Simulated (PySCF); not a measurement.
# C₇H₁₀S: a tour of settings, part 2 of 2

PySCF 2.14.0. Atoms count from 0.

## Step 5: J couplings: CAM-B3LYP/IGLO-II

Job settings and geometry (Å):

```
{"job": {"kind": "j", "xc": "CAM-B3LYP", "basis": "IGLO-II"}, "charge": 0, "multiplicity": 1}
C      3.525340    -0.192083    -0.280071
C      2.318583     0.607075     0.048478
C      1.061697     0.151182    -0.048127
C     -0.070368     0.957967     0.279665
C     -1.384634     0.617253     0.268319
C     -2.016134    -0.623144    -0.051293
C     -3.511839    -0.623779     0.032814
S     -1.255680    -2.017312    -0.482951
H      3.255423    -1.180903    -0.641344
H      4.158252    -0.296722     0.602079
H      4.116986     0.317293    -1.041415
H      2.500421     1.619800     0.389864
H      0.883843    -0.859189    -0.381388
H      0.161958     1.976116     0.575311
H     -2.084341     1.397806     0.549620
H     -3.909127    -1.605542    -0.210966
H     -3.831377    -0.349338     1.038639
H     -3.927762     0.109836    -0.658890
```

Method: CAM-B3LYP/IGLO-II indirect spin-spin coupling, non-relativistic, gas phase.

The log of the run:

```text
coarse grid: 15432 points
cycle   1  E = -670.7292524881  dE =  1.198e+00  |g| = 4.486e-01  |ddm| = 3.482e+00
cycle   2  E = -670.7265130490  dE =  2.739e-03  |g| = 5.232e-01  |ddm| = 1.126e+00
cycle   3  E = -670.7921352594  dE = -6.562e-02  |g| = 9.793e-02  |ddm| = 6.166e-01
cycle   4  E = -670.7940617481  dE = -1.926e-03  |g| = 4.769e-02  |ddm| = 1.190e-01
cycle   5  E = -670.7946547724  dE = -5.930e-04  |g| = 1.486e-02  |ddm| = 5.704e-02
cycle   6  E = -670.7947152706  dE = -6.050e-05  |g| = 4.108e-03  |ddm| = 1.739e-02
cycle   7  E = -670.7947238610  dE = -8.590e-06  |g| = 1.825e-03  |ddm| = 7.599e-03
final grid: 143928 points
cycle   8  E = -670.7975995017  dE = -4.645e-05  |g| = 5.334e-03  |ddm| = 2.312e-02
cycle   9  E = -670.7975990780  dE =  4.236e-07  |g| = 5.454e-03  |ddm| = 7.809e-03
cycle  10  E = -670.7976061085  dE = -7.030e-06  |g| = 8.213e-04  |ddm| = 4.922e-03
cycle  11  E = -670.7976062741  dE = -1.656e-07  |g| = 3.559e-04  |ddm| = 1.017e-03
cycle  12  E = -670.7976063079  dE = -3.383e-08  |g| = 1.376e-04  |ddm| = 4.158e-04
cycle  13  E = -670.7976063134  dE = -5.475e-09  |g| = 4.429e-05  |ddm| = 1.977e-04
cycle  14  E = -670.7976063147  dE = -1.249e-09  |g| = 1.524e-05  |ddm| = 1.413e-04
cycle  15  E = -670.7976063148  dE = -1.157e-10  |g| = 7.325e-06  |ddm| = 3.808e-05
converged SCF energy = -670.7976063148

Indirect spin-spin couplings (Hz)
  i      j    bonds     total        FC       PSO       DSO        SD
  0 C    1 C    1     43.312    44.743    -1.604     0.172         -
  0 C    2 C    2      2.536     2.951    -0.384    -0.031         -
  0 C    3 C    3      8.050     7.968     0.142    -0.060         -
  0 C    4 C    4     -0.837    -0.906     0.114    -0.045         -
  0 C    5 C    5      1.076     1.077     0.025    -0.026         -
  0 C    6 C    6     -0.172    -0.170     0.032    -0.034         -
  0 C    8 H    1    123.361   121.818     0.892     0.651         -
  0 C    9 H    1    120.961   119.237     1.102     0.622         -
  0 C   10 H    1    120.840   119.118     1.101     0.621         -
  0 C   11 H    2      3.672     3.917     0.080    -0.325         -
  0 C   12 H    3      7.770     7.893    -0.172     0.050         -
  0 C   13 H    4     -1.108    -1.112     0.229    -0.225         -
  0 C   14 H    5      1.231     1.236     0.210    -0.215         -
  0 C   16 H    7      0.475     0.492     0.107    -0.123         -
  0 C   17 H    7      0.516     0.532     0.106    -0.122         -
  1 C    2 C    1     71.042    80.398    -9.558     0.202         -
  1 C    3 C    2      0.680     0.350     0.344    -0.013         -
  1 C    4 C    3      8.558     7.697     0.924    -0.063         -
  1 C    5 C    4     -2.824    -2.718    -0.069    -0.036         -
  1 C    6 C    5      0.592     0.628     0.009    -0.045         -
  1 C    7 S    5     -0.846     0.498    -1.336    -0.008         -
  1 C    8 H    2     -5.315    -4.865    -0.244    -0.206         -
  1 C    9 H    2    -10.750   -10.664     0.095    -0.181         -
  1 C   10 H    2    -10.291   -10.179     0.071    -0.183         -
  1 C   11 H    1    143.686   143.165    -0.328     0.849         -
  1 C   12 H    2      0.110     1.728    -1.283    -0.335         -
  1 C   13 H    3      8.327     8.543    -0.300     0.084         -
  1 C   14 H    4     -1.970    -2.104     0.399    -0.265         -
  1 C   15 H    6     -0.159    -0.128     0.159    -0.190         -
  1 C   16 H    6     -1.175    -1.146     0.123    -0.152         -
  1 C   17 H    6     -1.231    -1.205     0.126    -0.152         -
  2 C    3 C    1     58.500    61.821    -3.562     0.241         -
  2 C    4 C    2     -3.196    -3.156    -0.033    -0.007         -
  2 C    5 C    3      4.250     4.301    -0.086     0.035         -
  2 C    6 C    4      0.340     0.360     0.023    -0.043         -
  2 C    7 S    4      3.559     3.273     0.272     0.013         -
  2 C    8 H    3      6.849     7.198    -0.457     0.108         -
  2 C    9 H    3      8.649     8.787     0.184    -0.322         -
  2 C   10 H    3      8.896     9.029     0.205    -0.338         -
  2 C   11 H    2     -2.514    -0.722    -1.412    -0.380         -
  2 C   12 H    1    156.618   155.800    -0.278     1.096         -
  2 C   13 H    2     -1.457    -0.701    -0.554    -0.202         -
  2 C   14 H    3     10.021    10.143     0.283    -0.405         -
  2 C   16 H    5      1.257     1.285     0.130    -0.158         -
  2 C   17 H    5      1.413     1.442     0.124    -0.153         -
  3 C    4 C    1     74.564    83.487    -9.148     0.225         -
  3 C    5 C    2     -1.339    -2.168     0.827     0.002         -
  3 C    6 C    3      4.895     4.693     0.264    -0.063         -
  3 C    7 S    3      0.495     0.097     0.400    -0.002         -
  3 C    8 H    4     -0.368    -0.400     0.224    -0.193         -
  3 C    9 H    4     -5.577    -5.538     0.177    -0.216         -
  3 C   10 H    4     -5.132    -5.095     0.182    -0.219         -
  3 C   11 H    3     10.319    10.368    -0.147     0.097         -
  3 C   12 H    2      1.914     2.566    -0.496    -0.156         -
  3 C   13 H    1    144.812   144.285    -0.399     0.926         -
  3 C   14 H    2     -2.678    -1.039    -1.365    -0.273         -
  3 C   15 H    4      1.504     1.524     0.301    -0.320         -
  3 C   16 H    4     -2.272    -2.289     0.204    -0.187         -
  3 C   17 H    4     -2.386    -2.398     0.199    -0.186         -
  4 C    5 C    1     61.518    65.199    -3.969     0.288         -
  4 C    6 C    2      7.534     7.698    -0.178     0.015         -
  4 C    7 S    2     -0.660    -0.539    -0.113    -0.008         -
  4 C    9 H    5      4.594     4.623     0.146    -0.175         -
  4 C   10 H    5      4.262     4.289     0.153    -0.180         -
  4 C   11 H    4     -2.214    -2.355     0.337    -0.196         -
  4 C   12 H    3      3.645     3.948    -0.376     0.073         -
  4 C   13 H    2     -2.725    -1.158    -1.300    -0.267         -
  4 C   14 H    1    144.339   143.085     0.244     1.010         -
  4 C   15 H    3      9.181     9.229     0.359    -0.406         -
  4 C   16 H    3      4.676     4.741    -0.142     0.077         -
  4 C   17 H    3      4.560     4.624    -0.132     0.068         -
  5 C    6 C    1     40.419    42.187    -2.012     0.244         -
  5 C    7 S    1    -43.850   -24.798   -19.094     0.043         -
  5 C    9 H    6     -3.492    -3.448     0.082    -0.127         -
  5 C   10 H    6     -3.263    -3.220     0.091    -0.134         -
  5 C   11 H    5      1.806     1.901     0.071    -0.167         -
  5 C   12 H    4     -1.526    -1.176    -0.587     0.237         -
  5 C   13 H    3     12.941    12.926     0.375    -0.361         -
  5 C   14 H    2      0.797     1.665    -0.817    -0.051         -
  5 C   15 H    2     -5.364    -4.802    -0.557    -0.006         -
  5 C   16 H    2     -8.429    -8.379    -0.059     0.008         -
  5 C   17 H    2     -8.556    -8.513    -0.052     0.009         -
  6 C    7 S    2      1.041     2.708    -1.659    -0.009         -
  6 C    9 H    7      0.454     0.470     0.118    -0.134         -
  6 C   10 H    7      0.421     0.436     0.121    -0.137         -
  6 C   11 H    6     -0.270    -0.244     0.136    -0.162         -
  6 C   14 H    3      4.632     4.620    -0.168     0.180         -
  6 C   15 H    1    130.134   128.786     0.614     0.734         -
  6 C   16 H    1    118.225   116.498     1.000     0.728         -
  6 C   17 H    1    118.275   116.546     1.002     0.727         -
  7 S    9 H    7      0.310     0.324     0.013    -0.027         -
  7 S   10 H    7      0.290     0.302     0.019    -0.031         -
  7 S   12 H    5     -1.007    -1.054    -0.104     0.151         -
  7 S   13 H    4     -0.328    -0.283     0.055    -0.099         -
  7 S   14 H    3      1.132     1.712    -0.448    -0.133         -
  7 S   15 H    3      1.156     1.808    -0.674     0.022         -
  7 S   16 H    3      1.175     1.533    -0.260    -0.098         -
  7 S   17 H    3      1.161     1.517    -0.259    -0.097         -
  8 H    9 H    2    -12.948   -12.879     2.635    -2.704         -
  8 H   10 H    2    -12.512   -12.441     2.647    -2.718         -
  8 H   11 H    3     11.632    11.884     2.671    -2.923         -
  8 H   12 H    4     -0.270    -0.455    -1.781     1.966         -
  9 H   10 H    2    -23.898   -23.860     2.592    -2.631         -
  9 H   11 H    3      6.441     6.559     0.635    -0.754         -
  9 H   12 H    4     -3.957    -3.867     0.829    -0.919         -
  9 H   13 H    5      2.638     2.703     0.646    -0.711         -
  9 H   14 H    6     -3.179    -3.098     0.671    -0.752         -
  9 H   15 H    8     -0.248    -0.167     0.443    -0.523         -
  9 H   16 H    8     -1.574    -1.514     0.365    -0.425         -
  9 H   17 H    8     -1.674    -1.606     0.466    -0.534         -
 10 H   11 H    3      6.622     6.733     0.556    -0.668         -
 10 H   12 H    4     -3.619    -3.527     0.914    -1.007         -
 10 H   13 H    5      2.467     2.529     0.615    -0.676         -
 10 H   14 H    6     -2.985    -2.905     0.672    -0.752         -
 10 H   15 H    8     -0.237    -0.158     0.459    -0.539         -
 10 H   16 H    8     -1.446    -1.379     0.469    -0.536         -
 10 H   17 H    8     -1.595    -1.536     0.373    -0.433         -
 11 H   12 H    3     13.666    14.167     2.479    -2.980         -
 11 H   13 H    4     -1.726    -1.849    -1.662     1.786         -
 11 H   14 H    5      1.729     1.765     0.571    -0.607         -
 11 H   16 H    7      0.781     0.847     0.429    -0.495         -
 11 H   17 H    7      0.865     0.932     0.445    -0.512         -
 12 H   13 H    3     11.122    11.361     2.485    -2.724         -
 12 H   14 H    4     -1.750    -1.565     1.421    -1.606         -
 12 H   15 H    6     -0.279    -0.080     0.583    -0.782         -
 12 H   16 H    6     -0.596    -0.471     0.628    -0.754         -
 12 H   17 H    6     -0.591    -0.471     0.577    -0.697         -
 13 H   14 H    3     12.432    12.732    -0.486     0.186         -
 13 H   16 H    5      1.514     1.565     0.589    -0.640         -
 13 H   17 H    5      1.574     1.627     0.603    -0.657         -
 14 H   15 H    4      0.757     0.822     1.518    -1.583         -
 14 H   16 H    4     -1.093    -1.201    -1.094     1.202         -
 14 H   17 H    4     -1.215    -1.309    -0.993     1.088         -
 15 H   16 H    2    -12.780   -12.799     2.478    -2.460         -
 15 H   17 H    2    -13.007   -13.026     2.473    -2.454         -
 16 H   17 H    2    -20.374   -20.425     2.429    -2.379         -
```

Wall time 68 s (1 thread of AMD EPYC 9R14, shared host); peak memory 1.2 GiB.

The run ended normally, but its values are not to be used for the molecule: the reference is near a triplet instability, so Fermi-contact and spin-dipole terms are unreliable. Its HOMO lies at -7.20 eV, against -6.89 eV in step 2 (BHandHLYP/6-31G), a different level, so the two don't compare directly.

## Step 6: Nuclear shieldings: PBE0/pcSseg-1

The job, as its differences from that of step 5:

```diff
@@ -1,2 +1,2 @@
-{"job": {"kind": "j", "xc": "CAM-B3LYP", "basis": "IGLO-II"}, "charge": 0, "multiplicity": 1}
+{"job": {"kind": "nmr", "xc": "PBE0", "basis": "pcSseg-1", "pop": true, "scf": {"conv": 1e-11, "damp": 0.1}}, "charge": 0, "multiplicity": 1}
 C      3.525340    -0.192083    -0.280071
```

With the program's defaults for keys left out, this is: GIAO PBE0/pcSseg-1 NMR shielding, non-relativistic, gas phase.

The log of the run:

```text
damping 0.10 in the first 6 cycles
final grid: 143928 points
cycle   1  E = -670.3265636794  dE =  9.999e-01  |g| = 4.185e-01  |ddm| = 4.001e+00
cycle   2  E = -670.3219333121  dE =  4.630e-03  |g| = 4.634e-01  |ddm| = 1.098e+00
cycle   3  E = -670.2761854096  dE =  4.575e-02  |g| = 6.129e-01  |ddm| = 1.319e+00
cycle   4  E = -670.0643134737  dE =  2.119e-01  |g| = 1.049e+00  |ddm| = 2.184e+00
cycle   5  E = -669.7344421092  dE =  3.299e-01  |g| = 1.473e+00  |ddm| = 3.221e+00
cycle   6  E = -666.7263295435  dE =  3.008e+00  |g| = 3.072e+00  |ddm| = 4.807e+00
cycle   7  E = -622.7929576186  dE =  4.393e+01  |g| = 9.814e+00  |ddm| = 4.238e+01
cycle   8  E = -668.7688945000  dE = -4.598e+01  |g| = 2.281e+00  |ddm| = 4.193e+01
cycle   9  E = -669.6474396059  dE = -8.785e-01  |g| = 1.419e+00  |ddm| = 3.482e+00
cycle  10  E = -670.3404505084  dE = -6.930e-01  |g| = 3.835e-01  |ddm| = 2.108e+00
cycle  11  E = -670.3719506976  dE = -3.150e-02  |g| = 1.980e-01  |ddm| = 5.240e-01
cycle  12  E = -670.3806440467  dE = -8.693e-03  |g| = 7.804e-02  |ddm| = 2.205e-01
cycle  13  E = -670.3821114167  dE = -1.467e-03  |g| = 2.698e-02  |ddm| = 9.629e-02
cycle  14  E = -670.3822927776  dE = -1.814e-04  |g| = 5.948e-03  |ddm| = 3.340e-02
cycle  15  E = -670.3823010620  dE = -8.284e-06  |g| = 3.093e-03  |ddm| = 8.733e-03
cycle  16  E = -670.3823035223  dE = -2.460e-06  |g| = 4.085e-04  |ddm| = 3.192e-03
cycle  17  E = -670.3823035604  dE = -3.813e-08  |g| = 1.874e-04  |ddm| = 5.409e-04
cycle  18  E = -670.3823035700  dE = -9.622e-09  |g| = 3.773e-05  |ddm| = 2.425e-04
cycle  19  E = -670.3823035706  dE = -5.548e-10  |g| = 9.168e-06  |ddm| = 9.141e-05
cycle  20  E = -670.3823035706  dE = -1.501e-11  |g| = 6.537e-06  |ddm| = 1.813e-05
cycle  21  E = -670.3823035706  dE = -9.550e-12  |g| = 2.452e-06  |ddm| = 8.860e-06
converged SCF energy = -670.3823035706

GIAO shielding tensors (ppm)
atom      isotropic    diamagn.    paramagn.     s11        s22        s33       span
  0 C      162.920     247.267     -84.347    147.513    157.868    183.379     35.866
  1 C       22.161     256.864    -234.703    -99.463     17.652    148.293    247.757
  2 C       48.247     257.401    -209.154    -56.358     38.239    162.861    219.218
  3 C       34.210     255.379    -221.169    -65.573     27.322    140.882    206.456
  4 C       57.255     255.440    -198.185    -35.279     58.861    148.182    183.460
  5 C      -65.931     258.142    -324.074   -222.460   -121.464    146.130    368.590
  6 C      138.355     246.834    -108.479    108.947    122.168    183.948     75.001
  7 S     -491.663    1059.637   -1551.301  -1825.749   -269.608    620.368   2446.117
  8 H       29.535      29.700      -0.165     25.477     29.388     33.741      8.264
  9 H       29.491      26.762       2.729     26.021     27.170     35.282      9.261
 10 H       29.513      26.609       2.904     25.951     27.294     35.295      9.345
 11 H       24.825      33.240      -8.415     21.431     24.292     28.752      7.320
 12 H       21.830      33.068     -11.238     14.972     19.887     30.632     15.660
 13 H       25.026      33.287      -8.261     22.744     22.921     29.412      6.668
 14 H       24.913      33.542      -8.630     22.403     22.650     29.685      7.283
 15 H       28.640      28.801      -0.160     25.016     29.225     31.680      6.664
 16 H       28.666      27.849       0.817     25.531     28.203     32.263      6.732
 17 H       28.627      27.818       0.808     25.538     28.145     32.196      6.657
```

It took 35 s on 1 thread of AMD EPYC 9R14, shared host; peak memory 0.86 GiB.

In short: δ C5 252.9, C1 164.8, C3 152.7, C2 138.7, H12 9.89, H11 6.89 ppm.

## Step 7: Comparing the runs: NMR shifts

Shifts (ppm) of some atoms, chosen among heavy atoms and hydrogens apart, with basis size and wall time:

| run | C1 | C3 | C2 | C4 | C6 | H14 | H13 | functions | time |
| --- | --- | --- | --- | --- | --- | --- | --- | --- | --- |
| BHandHLYP/6-31G | 153.3 | 146.6 | 130.1 | 123.5 | 45.5 | 7.10 | 7.06 | 96 | 20 s |
| PBE0/pcSseg-1 | 164.8 | 152.7 | 138.7 | 129.7 | 48.6 | 6.80 | 6.69 | 193 | 35 s |

## Step 8: Outcome

The summary covers parts 1 to 2.

```
                                                                quantity                                              value
                                ¹³C shifts against TMS (BHandHLYP/6-31G)  253.4, 153.3, 146.6, 130.1, 123.5, 45.5, 21.4 ppm
¹H shifts against TMS (BHandHLYP/6-31G, means over atoms taken as alike)             9.68, 7.10, 7.06, 6.96, 3.27, 2.26 ppm
                                       shieldings of S (BHandHLYP/6-31G)                                      S7 -270.9 ppm
                                                range of the shift of C1                                 153.3 to 164.8 ppm
                                           property runs in this session    5, of which 0 failed and 3 gave unsound results
```

In words: Single values in the summary come from the first run of each kind that ended normally (BHandHLYP/6-31G), which need not be the best level. At BHandHLYP/6-31G: Shielding is most anisotropic at S7 (span 1989 ppm, paramagnetic term -1330 ppm). Among the atoms with a shift in every run: Across the 2 runs the shift of C1 moves most, between 153.3 (BHandHLYP/6-31G) and 164.8 ppm (PBE0/pcSseg-1).
